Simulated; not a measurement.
# InAg3: single points about a listed cell

A set of self-consistent runs on InAg3 under further strains and shifts, distortions that keep the symmetry, other functionals, to map its energy surface near the listed cell.

Computed with an electronic-structure code (DFT PBE, scalar-relativistic, plane waves, PAW, unless a step's input says otherwise).

1 further run of the same task is left out (set aside as unsound or not needed).

## (1) The starting structure

It takes space group Pm-3m (No. 221, cubic). The conventional cell has a = 4.144 Å, b = 4.144 Å, c = 4.144 Å, α = 90.00°, β = 90.00°, γ = 90.00°. In (site symmetry m-3m) is surrounded by 12 Ag at 2.93 Å. Around Ag (site symmetry 4/mmm) lie 4 In at 2.93 Å and 8 Ag at 2.93 Å.

As a file:

```
In Ag
1.0
     4.14400    0.00000    0.00000
     0.00000    4.14400    0.00000
     0.00000    0.00000    4.14400
In Ag
1 3
Direct
  0.00000 0.00000 0.00000
  0.00000 0.50000 0.50000
  0.50000 0.00000 0.50000
  0.50000 0.50000 0.00000
```

The structure comes from the Crystallography Open Database.

## (2) Functional and cell changed: r2SCAN

The change: strain xx, yy, zz, yz, xz, xy = +3.2, +3.2, +3.2, +0.0, +0.0, +0.0 %.

The input, input.yaml:

```yaml
crystal:
  lattice:
    - [4.27718816, 0.0, 0.0]
    - [0.0, 4.27718816, 0.0]
    - [0.0, 0.0, 4.27718816]
  atoms:
    - { symbol: In, position: [0.0, 0.0, 0.0] }
    - { symbol: Ag, position: [0.0, 0.5, 0.5] }
    - { symbol: Ag, position: [0.5, 0.0, 0.5] }
    - { symbol: Ag, position: [0.5, 0.5, 0.0] }
basis:
  ecutwfc: 500
kpoints:
  mp_grid: { grid: [10, 10, 10] }
hamiltonian:
  xc: r2scan
scf:
  occupations: { method: gaussian, width: 0.1 }
output:
  forces: true
  stress: true
  eigenvalues: true
```

## (3) A distortion of lower symmetry

The input, input.yaml:

```yaml
crystal:
  lattice:
    - [3.7577792, 0.0, 0.0]
    - [0.0, 4.1307392, 0.0]
    - [0.0, 0.0, 4.1307392]
  atoms:
    - { symbol: In, position: [0.0, 0.0, 0.0] }
    - { symbol: Ag, position: [0.0, 0.5, 0.5] }
    - { symbol: Ag, position: [0.5511901627, 0.0, 0.5] }
    - { symbol: Ag, position: [0.4488098373, 0.5, 0.0] }
basis:
  ecutwfc: 420
kpoints:
  mp_grid: { grid: [10, 10, 10] }
hamiltonian:
  xc: pbe
scf:
  occupations: { method: gaussian, width: 0.1 }
output:
  forces: true
  stress: true
  eigenvalues: true
  populations: true
```

## (4) A distortion that keeps the symmetry

The input, input.yaml:

```yaml
crystal:
  lattice:
    - [3.98690096, 0.0, 0.0]
    - [0.0, 3.98690096, 0.0]
    - [0.0, 0.0, 3.98690096]
  atoms:
    - { symbol: In, position: [0.0, 0.0, 0.0] }
    - { symbol: Ag, position: [0.0, 0.5, 0.5] }
    - { symbol: Ag, position: [0.5, 0.0, 0.5] }
    - { symbol: Ag, position: [0.5, 0.5, 0.0] }
basis:
  ecutwfc: 420
kpoints:
  mp_grid: { grid: [10, 10, 10] }
hamiltonian:
  xc: pbe
scf:
  occupations: { method: gaussian, width: 0.1 }
output:
  forces: true
  stress: true
  eigenvalues: true
  populations: true
```

## (5) Functional and cell changed: r2SCAN

input.yaml: that of step 4 with these lines changed.

```diff
@@ -2,5 +2,5 @@
   lattice:
-    - [3.98690096, 0.0, 0.0]
-    - [0.0, 3.98690096, 0.0]
-    - [0.0, 0.0, 3.98690096]
+    - [4.00480304, 0.0, 0.0]
+    - [0.0, 4.00480304, 0.0]
+    - [0.0, 0.0, 4.00480304]
   atoms:
@@ -11,3 +11,3 @@
 basis:
-  ecutwfc: 420
+  ecutwfc: 500
 kpoints:
@@ -15,3 +15,3 @@
 hamiltonian:
-  xc: pbe
+  xc: r2scan
 scf:
```

## (6) Functional and cell changed: LDA

The input, input.yaml:

```yaml
crystal:
  lattice:
    - [4.16335248, 0.0, 0.0]
    - [0.0, 4.16335248, 0.0]
    - [0.0, 0.0, 4.16335248]
  atoms:
    - { symbol: In, position: [0.0, 0.0, 0.0] }
    - { symbol: Ag, position: [0.0, 0.5, 0.5] }
    - { symbol: Ag, position: [0.5, 0.0, 0.5] }
    - { symbol: Ag, position: [0.5, 0.5, 0.0] }
basis:
  ecutwfc: 420
kpoints:
  mp_grid: { grid: [10, 10, 10] }
hamiltonian:
  xc: lda
scf:
  occupations: { method: gaussian, width: 0.1 }
output:
  forces: true
  stress: true
  eigenvalues: true
```

## (7) A distortion that keeps the symmetry

input.yaml: that of step 6 with these lines changed.

```diff
@@ -2,5 +2,5 @@
   lattice:
-    - [4.16335248, 0.0, 0.0]
-    - [0.0, 4.16335248, 0.0]
-    - [0.0, 0.0, 4.16335248]
+    - [4.26566784, 0.0, 0.0]
+    - [0.0, 4.26566784, 0.0]
+    - [0.0, 0.0, 4.26566784]
   atoms:
@@ -15,3 +15,3 @@
 hamiltonian:
-  xc: lda
+  xc: pbe
 scf:
```

## (8) Another functional, on a distorted cell: r2SCAN

input.yaml: that of step 7 with these lines changed.

```diff
@@ -2,5 +2,5 @@
   lattice:
-    - [4.26566784, 0.0, 0.0]
-    - [0.0, 4.26566784, 0.0]
-    - [0.0, 0.0, 4.26566784]
+    - [4.28100064, 0.0, 0.0]
+    - [0.0, 4.28100064, 0.0]
+    - [0.0, 0.0, 4.28100064]
   atoms:
@@ -11,3 +11,3 @@
 basis:
-  ecutwfc: 420
+  ecutwfc: 500
 kpoints:
@@ -15,3 +15,3 @@
 hamiltonian:
-  xc: pbe
+  xc: r2scan
 scf:
```

**Question.** What will these runs give? Wanted: for each run, case; energy; pressure; largest force.

As calculated:

```
step                                             case  energy (meV/atom)  pressure (GPa)  largest force (eV/Å)  gap on the mesh (eV)
   2              functional and cell changed: r2SCAN                n/a            -4.8                  0.00                  0.00
   3                   a distortion of lower symmetry               +0.0            25.0                  1.61                  0.00
   4             a distortion that keeps the symmetry              -58.5            24.4                  0.00                  0.00
   5              functional and cell changed: r2SCAN                n/a            18.0                  0.00                  0.00
   6                 functional and cell changed: LDA                n/a            -5.8                  0.00                  0.00
   7             a distortion that keeps the symmetry             -250.3            -1.6                  0.00                  0.00
   8  another functional, on a distorted cell: r2SCAN                n/a            -5.0                  0.00                  0.00
```

Energies are counted from step 3, with the smearing taken to zero. Other atoms or functionals have another zero of energy (n/a). A gap of 0.00 means none on the mesh at this level.

Among the distorted cells of the listed formula and level the largest force, 1.61 eV/Å, comes in step 3, shared by 2 atoms. The distorted cells of the listed formula and level show no gap on the mesh.

Wall-clock times with 4 atoms in the input: LDA single point, 9.8 s; PBE single point (3 runs), 9.3 to 40 s each; r2SCAN single point (3 runs), 24 to 25 s each. They ran on one thread (processor not recorded). The times give a sense of scale, and aren't a controlled comparison. The program was a development build.
